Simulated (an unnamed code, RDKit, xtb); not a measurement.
**C5H9OP: which of the isomers drawn lies lowest?**

A sample of isomers of C5H9OP is drawn. Aim: find which of them has the lowest free energy at 298.15 K, then its properties. The sample is small against all isomers, and the most stable one of this formula need not be in it.

Plan: many cheap relaxations first (GFN2-xTB), then density-functional screening, relaxation at PBE0-D3(BJ)/def2-SVP, vibrations (at GFN2-xTB) and a final energy. The numbers are computed, not measured.

## Step 1: Candidates

Isomers were taken from a list of plausible structures; this is a sample, not all of them. That gives 14 candidates.

```
label                  SMILES     spin
 c066          C=CP(C)(=O)C=C  singlet
 c108       CC1=CC[P@H](=O)C1  singlet
 c141  C=C[C@H]1C[P@@H](=O)C1  singlet
 c177         COC1=C(C)[P@]1C  singlet
 c200  C=C[P@@]1(=O)C[C@@H]1C  singlet
 c387           C=C(C)/P=C/OC  singlet
 c639           C#CCP(C)(C)=O  singlet
 c674       C=C[P@H](=O)C1CC1  singlet
 c744        C[P@]1(=O)C=CCC1  singlet
 c748            C/C=C/P=C\OC  singlet
 c773           C=CP1(=O)CCC1  singlet
 c882      C=C[C@@H]1C[P@]1CO  singlet
 c909         C#CC[P@H](=O)CC  singlet
 c967      C=C[P@H](=O)/C=C\C  singlet
```

Candidates are built by distance geometry, with a force field where one applies, in up to four conformers (letters a to d).

## Step 2: First filter: tight binding

All 39 starts are relaxed the same way. One of them, c108a (taken from a list of plausible isomers, embedded by distance geometry and MMFF94), in full:

start.xyz

```xyz
16
c108a
C     -1.876619    -0.027756    -1.112665
C     -1.201086     0.925803    -0.269443
C     -1.807369     1.709913     0.643314
C     -0.859814     2.666003     1.460691
C      0.343731     1.058776    -0.331979
O      1.622535     3.281851     0.607233
P      0.777731     2.082146     1.079220
H     -1.543103    -1.069660    -0.962620
H     -2.931167    -0.011737    -0.976270
H     -1.665376     0.236315    -2.171410
H     -2.816707     1.725647     0.833431
H     -1.103479     2.567083     2.533546
H     -1.086369     3.681645     1.172391
H      1.294663     1.250300     2.138528
H      0.828479     0.099824    -0.288224
H      0.574802     1.558527    -1.340299
```

Launch:

```sh
xtb start.xyz --gfn 2 --opt
```

What it wrote (excerpt; [...] marks lines left out):

```text
* xtb version 6.7.1
[...]
          :  # basis functions                  43          :
[...]
          :  # electrons                        40          :
[...]
          :  Hamiltonian                  GFN2-xTB          :
[...]
          :  net charge                          0          :
          :  unpaired electrons                  0          :
[...]
   *** convergence criteria satisfied after 12 iterations ***
[...]
   *** GEOMETRY OPTIMIZATION CONVERGED AFTER 16 ITERATIONS ***
[...]
   *** convergence criteria satisfied after 3 iterations ***
[...]
         ::                     SUMMARY                     ::
         :::::::::::::::::::::::::::::::::::::::::::::::::::::
         :: total energy             -21.914117041736 Eh    ::
         :: gradient norm              0.000869793206 Eh/a0 ::
         :: HOMO-LUMO gap              4.933881912579 eV    ::
         ::.................................................::
         :: SCC energy               -22.208845358434 Eh    ::
         :: -> isotropic ES            0.031364624764 Eh    ::
         :: -> anisotropic ES          0.004500837042 Eh    ::
         :: -> anisotropic XC          0.010937763704 Eh    ::
         :: -> dispersion             -0.011862790952 Eh    ::
         :: repulsion energy           0.294728316698 Eh    ::
         :: add. restraining           0.000000000000 Eh    ::
         :: total charge              -0.000000000000 e     ::
         :::::::::::::::::::::::::::::::::::::::::::::::::::::
[...]
        20        2.0000           -0.4001975             -10.8899 (HOMO)
        21                         -0.2188807              -5.9560 (LUMO)
[...]
     #   Z          covCN         q      C6AA      α(0)
     1   6          3.756    -0.110    22.663     6.788
     2   6          3.180     0.009    27.385     8.543
     3   6          3.154    -0.055    29.054     8.815
     4   6          3.764    -0.058    21.662     6.634
     5   6          3.768    -0.064    21.767     6.649
     6   8          0.808    -0.335    20.441     6.060
     7  15          4.124     0.106   155.580    22.406
     8   1          0.925     0.052     2.291     2.367
     9   1          0.925     0.048     2.349     2.397
    10   1          0.925     0.052     2.296     2.370
    11   1          0.926     0.039     2.459     2.452
    12   1          0.925     0.062     2.177     2.307
    13   1          0.926     0.072     2.063     2.246
    14   1          0.977     0.045     2.372     2.407
[...]
     #   Z sym  total        # sym  WBO       # sym  WBO       # sym  WBO
 ---------------------------------------------------------------------------
     1   6      3.995 --     2      1.031     9      0.984    10      0.970
                             8      0.969
     2   6      3.986 --     3      1.874     1      1.031     5      0.997
     3   6      3.985 --     2      1.874     4      1.012    11      0.966
     4   6      3.998 --     3      1.012     7      0.963    12      0.945
                            13      0.927
     5   6      3.998 --     2      0.997     7      0.965    15      0.945
                            16      0.928
     6   8      2.306 --     7      2.118
     7  15      5.117 --     6      2.118     5      0.965     4      0.963
                            14      0.880
     8   1      0.997 --     1      0.969
     9   1      0.997 --     1      0.984
[...]
molecular dipole:
                 x           y           z       tot (Debye)
 q only:       -1.226      -0.866      -0.332
   full:       -1.443      -1.047      -0.334       4.611
molecular quadrupole (traceless):
[...]
          | TOTAL ENERGY              -21.914117041736 Eh   |
          | GRADIENT NORM               0.000869793206 Eh/α |
          | HOMO-LUMO GAP               4.933881912579 eV   |
           -------------------------------------------------
[...]
```

## Step 3: What the search left

39 of the 39 relaxations converged; 3 ended on a minimum already found. 36 distinct structures remain, the lowest 22 here:

```
label  start            SMILES after     spin  energy (kcal/mol)
c108a  drawn       CC1=CC[P@H](=O)C1  singlet                0.0
c744a  drawn        C[P@]1(=O)C=CCC1  singlet                4.6
c141a  drawn  C=C[C@H]1C[P@@H](=O)C1  singlet               23.4
c773b  drawn           C=CP1(=O)CCC1  singlet               24.3
c141b  drawn  C=C[C@H]1C[P@@H](=O)C1  singlet               24.5
c773c  drawn           C=CP1(=O)CCC1  singlet               25.8
c674d  drawn       C=C[P@H](=O)C1CC1  singlet               30.0
c674a  drawn       C=C[P@H](=O)C1CC1  singlet               30.6
c674c  drawn       C=C[P@H](=O)C1CC1  singlet               31.1
c674b  drawn       C=C[P@H](=O)C1CC1  singlet               31.9
c639a  drawn           C#CCP(C)(C)=O  singlet               34.2
c967a  drawn      C=C[P@H](=O)/C=C\C  singlet               34.8
c967b  drawn      C=C[P@H](=O)/C=C\C  singlet               34.8
c639b  drawn           C#CCP(C)(C)=O  singlet               35.6
c967c  drawn      C=C[P@H](=O)/C=C\C  singlet               35.8
c967d  drawn      C=C[P@H](=O)/C=C\C  singlet               36.0
c909a  drawn         C#CC[P@H](=O)CC  singlet               36.2
c909b  drawn         C#CC[P@H](=O)CC  singlet               36.4
c909c  drawn         C#CC[P@H](=O)CC  singlet               36.4
c909d  drawn         C#CC[P@H](=O)CC  singlet               36.7
c066a  drawn          C=CP(C)(=O)C=C  singlet               37.6
c066b  drawn          C=CP(C)(=O)C=C  singlet               38.9
```

## Step 4: Second filter: single points

A choice of the minima (the low ones first, few conformers of a pattern, up to a cap) and the lowest that fell apart get a single point at r2SCAN-D4/def2-SVP on the tight-binding geometry, and one at HF/STO-3G for comparison. The lowest singlets are also tried as triplets at the same geometry (label ending in t). The first, c108a:

input.yaml

```yaml
crystal:
  periodic: [false, false, false]
  atoms:
    - {symbol: C, position_ang: [-1.856143, -0.097826, -1.064151]}
    - {symbol: C, position_ang: [-1.177051, 0.940573, -0.235637]}
    - {symbol: C, position_ang: [-1.762428, 1.704132, 0.679548]}
    - {symbol: C, position_ang: [-0.909697, 2.703404, 1.398275]}
    - {symbol: C, position_ang: [0.294810, 1.175640, -0.443958]}
    - {symbol: O, position_ang: [1.893062, 3.040652, 0.999562]}
    - {symbol: P, position_ang: [0.788638, 2.083297, 1.073188]}
    - {symbol: H, position_ang: [-1.416085, -1.076918, -0.876867]}
    - {symbol: H, position_ang: [-2.918109, -0.141693, -0.838078]}
    - {symbol: H, position_ang: [-1.729534, 0.124002, -2.123506]}
    - {symbol: H, position_ang: [-2.814535, 1.641436, 0.909435]}
    - {symbol: H, position_ang: [-1.146964, 2.782015, 2.460552]}
    - {symbol: H, position_ang: [-0.994259, 3.703782, 0.959108]}
    - {symbol: H, position_ang: [0.966895, 1.073749, 2.022382]}
    - {symbol: H, position_ang: [0.853026, 0.250540, -0.599197]}
    - {symbol: H, position_ang: [0.479225, 1.827895, -1.305212]}
basis:
  gaussian:
    orbitals: def2-SVP
hamiltonian:
  xc: r2scan
  dispersion: d4
scf:
  lower_state_search: off
```

Launch:

```sh
dft run input.yaml --threads 4 --pin off --max-ram 7830MiB --events-out events.jsonl --progress --plain --runs-dir runs
```

What it wrote (excerpt; [...] marks lines left out):

```text
Warning: RAYON_NUM_THREADS=4 ignored (pool sized by the plan → 4); use --threads N
Functional definition: r2SCAN
  name "r2SCAN"
[...]
1662 factors; their error is unknown
[...]
mean field -16654.24714687 eV, -612.0322939934 hartree, gradient 5.3e-6 eV, S^2 0.000000; 0 other end points of the search recorded, 0 dependent functions left out
reference -16654.24715793 eV, -612.0322943998 hartree; 31, 31 occupied and 116, 116 virtual orbitals, 1662 factors
Total energy: -16654.35873263 eV, -612.0363946942 hartree
Checks for a lower state left out: stability, starts, cluster_reference, orbital_swaps, neighbouring_geometries, increment
```

Wall time 2.2 s (4 threads of Arm Neoverse V1, shared host); peak memory 0.2 GiB.

Relative energies in kcal/mol, each column from its lowest structure that stays in one piece:

```
 label                  SMILES     spin  GFN2-xTB  HF/STO-3G  r2SCAN-D4/def2-SVP
 c744a        C[P@]1(=O)C=CCC1  singlet       4.6        0.0                 0.0
 c108a       CC1=CC[P@H](=O)C1  singlet       0.0        5.7                 4.9
 c773b           C=CP1(=O)CCC1  singlet      24.3       24.0                20.6
 c773c           C=CP1(=O)CCC1  singlet      25.8       26.0                24.6
 c141a  C=C[C@H]1C[P@@H](=O)C1  singlet      23.4       33.3                28.1
 c141b  C=C[C@H]1C[P@@H](=O)C1  singlet      24.5       35.8                31.3
 c674d       C=C[P@H](=O)C1CC1  singlet      30.0       56.4                33.7
c744at        C[P@]1(=O)C=CCC1  triplet         –          –                94.8
c108at       CC1=CC[P@H](=O)C1  triplet         –          –               100.2
c773bt           C=CP1(=O)CCC1  triplet         –          –               115.9
```

## Step 5: Relaxing the best candidates

3 candidates are relaxed at PBE0-D3(BJ)/def2-SVP (chosen among the lowest in one piece). The first, c744a:

input.yaml

```yaml
crystal:
  periodic: [false, false, false]
  atoms:
    - {symbol: C, position_ang: [-1.410049, -0.121230, -1.139069]}
    - {symbol: C, position_ang: [0.834669, 1.248842, 0.129567]}
    - {symbol: C, position_ang: [0.566964, 1.545506, 1.392413]}
    - {symbol: C, position_ang: [-0.825705, 1.997304, 1.722299]}
    - {symbol: C, position_ang: [-1.520638, 2.396986, 0.420360]}
    - {symbol: O, position_ang: [-0.433876, 2.243907, -2.189349]}
    - {symbol: P, position_ang: [-0.615474, 1.518706, -0.926589]}
    - {symbol: H, position_ang: [-1.553694, -0.627950, -0.189908]}
    - {symbol: H, position_ang: [-2.366230, 0.032866, -1.635785]}
    - {symbol: H, position_ang: [-0.773434, -0.719532, -1.788052]}
    - {symbol: H, position_ang: [1.786093, 0.913147, -0.246193]}
    - {symbol: H, position_ang: [1.282169, 1.460146, 2.197818]}
    - {symbol: H, position_ang: [-0.802881, 2.823316, 2.436589]}
    - {symbol: H, position_ang: [-1.354576, 1.169502, 2.204907]}
    - {symbol: H, position_ang: [-2.587737, 2.178291, 0.422078]}
    - {symbol: H, position_ang: [-1.392289, 3.463076, 0.219260]}
basis:
  gaussian:
    orbitals: def2-SVP
hamiltonian:
  xc: {name: PBE0}
  dispersion: d3bj
scf:
  lower_state_search: "off"
relax:
  f_tol: 0.006
```

Launch:

```sh
dft run input.yaml --threads 4 --pin off --max-ram 7830MiB --events-out events.jsonl --progress --plain --runs-dir runs
```

What it wrote (excerpt; [...] marks lines left out):

```text
Warning: RAYON_NUM_THREADS=4 ignored (pool sized by the plan → 4); use --threads N
[...]
Functional definition: PBE0
  name "PBE0"
[...]
1639 factors; integrals over basis functions are off by at most 3.5e-4 eV
[...]
mean field -16647.39017718 eV, -611.7803050052 hartree, gradient 4.7e-6 eV, S^2 0.000000; 0 other end points of the search recorded, 0 dependent functions left out
[...]
reference -16647.39020687 eV, -611.7803060961 hartree; 31, 31 occupied and 116, 116 virtual orbitals, 1639 factors
relax step   1: F+E_penalty+E_count = -16647.78973309 eV  Δ(F+E_penalty+E_count) = +0.000e0 eV  max|allowed force component| = 1.619e0 eV/Å  Δτ_max = 0.0000 Å  (16 SCF iters, accepted)
[...]
relax step   3: F+E_penalty+E_count = -16647.85885251 eV  Δ(F+E_penalty+E_count) = -9.750e-3 eV  max|allowed force component| = 7.317e-2 eV/Å  Δτ_max = 0.0376 Å  (21 SCF iters, accepted)
[...]
Atom 7 at    -1.565702    -0.612661    -0.205579 Å, force    -0.000093    -0.000507    -0.000473 eV/Å
Atom 8 at    -2.350292     0.041056    -1.690436 Å, force     0.000391    -0.000615     0.001290 eV/Å
Atom 9 at    -0.740168    -0.715315    -1.797514 Å, force    -0.000973     0.000461     0.000492 eV/Å
Atom 10 at     1.780322     0.847197    -0.237776 Å, force    -0.001201     0.001754     0.000261 eV/Å
Atom 11 at     1.306593     1.410180     2.204319 Å, force    -0.001207    -0.000200    -0.002041 eV/Å
Atom 12 at    -0.765507     2.895467     2.422056 Å, force     0.000589     0.000155     0.000013 eV/Å
Atom 13 at    -1.349277     1.243337     2.302291 Å, force     0.000693     0.001230    -0.001018 eV/Å
Atom 14 at    -2.605534     2.101871     0.435108 Å, force     0.000160    -0.000039    -0.000343 eV/Å
Atom 15 at    -1.458915     3.435681     0.191180 Å, force    -0.000712    -0.001231     0.000955 eV/Å
Dipole moment:    -0.150013    -0.421484     0.848967 e Å
Checks for a lower state left out: stability, starts, cluster_reference, orbital_swaps, neighbouring_geometries, increment
```

Run time: 25 s. Hardware: 4 threads of Arm Neoverse V1, shared host; peak memory 0.4 GiB.

Energy change by step (eV): 0.0000, -0.0594, -0.0691, -0.0699, -0.0701, -0.0704, -0.0705, -0.0706, -0.0706, -0.0706.

After the run. Bond lengths: C2–C3 1.338 Å, C3–C4 1.506 Å, C4–C5 1.533 Å, C1–P7 1.819 Å, C2–P7 1.813 Å, C5–P7 1.840 Å, O6–P7 1.495 Å, C1–H8 1.100 Å, C1–H9 1.100 Å, C1–H10 1.100 Å, C2–H11 1.092 Å, C3–H12 1.096 Å, C4–H13 1.102 Å, C4–H14 1.105 Å, C5–H15 1.099 Å, C5–H16 1.101 Å. Some angles: C2–C3–C4 117.6°, C3–C2–P7 111.4°, C3–C4–C5 108.3°, C4–C5–P7 107.2°, C1–P7–C2 105.5°, C1–P7–C5 106.8°, C1–P7–O6 113.2°, C2–P7–C5 92.4°, C2–P7–O6 119.1°, C5–P7–O6 117.3°.

## Step 6: The relaxed candidates

```
label     spin  r2SCAN-D4/def2-SVP (kcal/mol)  PBE0-D3(BJ)/def2-SVP, relaxed (kcal/mol)  time
c744a  singlet                            0.0                                       0.0  25 s
c108a  singlet                            4.9                                       4.2  29 s
c773b  singlet                           20.6                                      19.6  26 s
```

c744a: Bond lengths: C2–C3 1.338 Å, C3–C4 1.506 Å, C4–C5 1.533 Å, C1–P7 1.819 Å, C2–P7 1.813 Å, C5–P7 1.840 Å, O6–P7 1.495 Å, C1–H8 1.100 Å, C1–H9 1.100 Å, C1–H10 1.100 Å, C2–H11 1.092 Å, C3–H12 1.096 Å, C4–H13 1.102 Å, C4–H14 1.105 Å, C5–H15 1.099 Å, C5–H16 1.101 Å. Some angles: C2–C3–C4 117.6°, C3–C2–P7 111.4°, C3–C4–C5 108.3°, C4–C5–P7 107.2°, C1–P7–C2 105.5°, C1–P7–C5 106.8°, C1–P7–O6 113.2°, C2–P7–C5 92.4°, C2–P7–O6 119.1°, C5–P7–O6 117.3°.

c108a: Bond lengths: C1–C2 1.491 Å, C2–C3 1.346 Å, C3–C4 1.500 Å, C2–C5 1.508 Å, C4–P7 1.838 Å, C5–P7 1.837 Å, O6–P7 1.492 Å, C1–H8 1.103 Å, C1–H9 1.099 Å, C1–H10 1.103 Å, C3–H11 1.094 Å, C4–H12 1.101 Å, C4–H13 1.105 Å, P7–H14 1.430 Å, C5–H15 1.101 Å, C5–H16 1.105 Å. Some angles: C1–C2–C3 125.1°, C1–C2–C5 119.8°, C3–C2–C5 115.1°, C2–C3–C4 117.3°, C3–C4–P7 102.1°, C2–C5–P7 102.8°, C4–P7–C5 93.4°, C4–P7–O6 120.4°, C5–P7–O6 120.3°, C2–C1–H8 110.9°.

c773b: Bond lengths: C1–C2 1.334 Å, C3–C4 1.546 Å, C4–C5 1.546 Å, C2–P7 1.808 Å, C3–P7 1.843 Å, C5–P7 1.843 Å, O6–P7 1.494 Å, C1–H8 1.094 Å, C1–H9 1.096 Å, C2–H10 1.096 Å, C3–H11 1.099 Å, C3–H12 1.101 Å, C4–H13 1.100 Å, C4–H14 1.101 Å, C5–H15 1.099 Å, C5–H16 1.101 Å. Some angles: C1–C2–P7 118.5°, C3–C4–C5 98.0°, C4–C3–P7 88.3°, C4–C5–P7 88.3°, C2–P7–C3 105.8°, C2–P7–C5 105.8°, C2–P7–O6 113.1°, C3–P7–C5 78.5°, C3–P7–O6 124.1°, C5–P7–O6 124.1°.

## Step 7: Vibrations and thermal terms

The lowest few in one piece go on as finalists. In this search the thermal terms come from GFN2-xTB at its own nearest minimum. The first, c744a:

start.xyz

```xyz
16
c744a
C     -1.394914    -0.099957    -1.163462
C      0.824802     1.231764     0.125883
C      0.568126     1.533660     1.404045
C     -0.813266     2.030080     1.740776
C     -1.538072     2.363710     0.431554
O     -0.444634     2.287909    -2.204200
P     -0.620249     1.528904    -0.927900
H     -1.565702    -0.612661    -0.205579
H     -2.350292     0.041056    -1.690436
H     -0.740168    -0.715315    -1.797514
H      1.780322     0.847197    -0.237776
H      1.306593     1.410180     2.204319
H     -0.765507     2.895467     2.422056
H     -1.349277     1.243337     2.302291
H     -2.605534     2.101871     0.435108
H     -1.458915     3.435681     0.191180
```

Launch:

```sh
xtb start.xyz --gfn 2 --ohess tight
```

What it wrote (excerpt; [...] marks lines left out):

```text
* xtb version 6.7.1
[...]
          :  # basis functions                  43          :
[...]
          :  # electrons                        40          :
[...]
          :  Hamiltonian                  GFN2-xTB          :
[...]
          :  net charge                          0          :
          :  unpaired electrons                  0          :
[...]
   *** convergence criteria satisfied after 12 iterations ***
[...]
   *** GEOMETRY OPTIMIZATION CONVERGED AFTER 11 ITERATIONS ***
[...]
   *** convergence criteria satisfied after 3 iterations ***
[...]
         ::                     SUMMARY                     ::
         :::::::::::::::::::::::::::::::::::::::::::::::::::::
         :: total energy             -21.906760334209 Eh    ::
         :: gradient norm              0.000146091869 Eh/a0 ::
         :: HOMO-LUMO gap              4.554636303852 eV    ::
         ::.................................................::
         :: SCC energy               -22.203935307026 Eh    ::
         :: -> isotropic ES            0.034580098043 Eh    ::
         :: -> anisotropic ES          0.004241513243 Eh    ::
         :: -> anisotropic XC          0.012061000720 Eh    ::
         :: -> dispersion             -0.012311511379 Eh    ::
         :: repulsion energy           0.297174972817 Eh    ::
         :: add. restraining           0.000000000000 Eh    ::
         :: total charge              -0.000000000000 e     ::
         :::::::::::::::::::::::::::::::::::::::::::::::::::::
[...]
        20        2.0000           -0.4067910             -11.0693 (HOMO)
        21                         -0.2394113              -6.5147 (LUMO)
[...]
molecular dipole:
                 x           y           z       tot (Debye)
 q only:       -0.376      -0.746       1.381
   full:       -0.417      -0.915       1.713       5.048
molecular quadrupole (traceless):
[...]
          | TOTAL ENERGY              -21.906760334211 Eh   |
          | TOTAL ENTHALPY            -21.769902552463 Eh   |
          | TOTAL FREE ENERGY         -21.810681442430 Eh   |
          | GRADIENT NORM               0.000146129619 Eh/α |
[...]
```

## Step 8: Thermal terms of the finalists

As xtb prints them, at 298.15 K, with its own treatment of low modes:

```
label             SMILES     spin  lowest mode (cm⁻¹)  zero-point (kcal/mol)  G − E (kcal/mol)
c744a   C[P@]1(=O)C=CCC1  singlet                  90                   80.4              60.3
c108a  CC1=CC[P@H](=O)C1  singlet                  72                   79.7              59.6
c773b      C=CP1(=O)CCC1  singlet                  83                   80.3              59.9
```

(Part 1 of 2 ends here.)
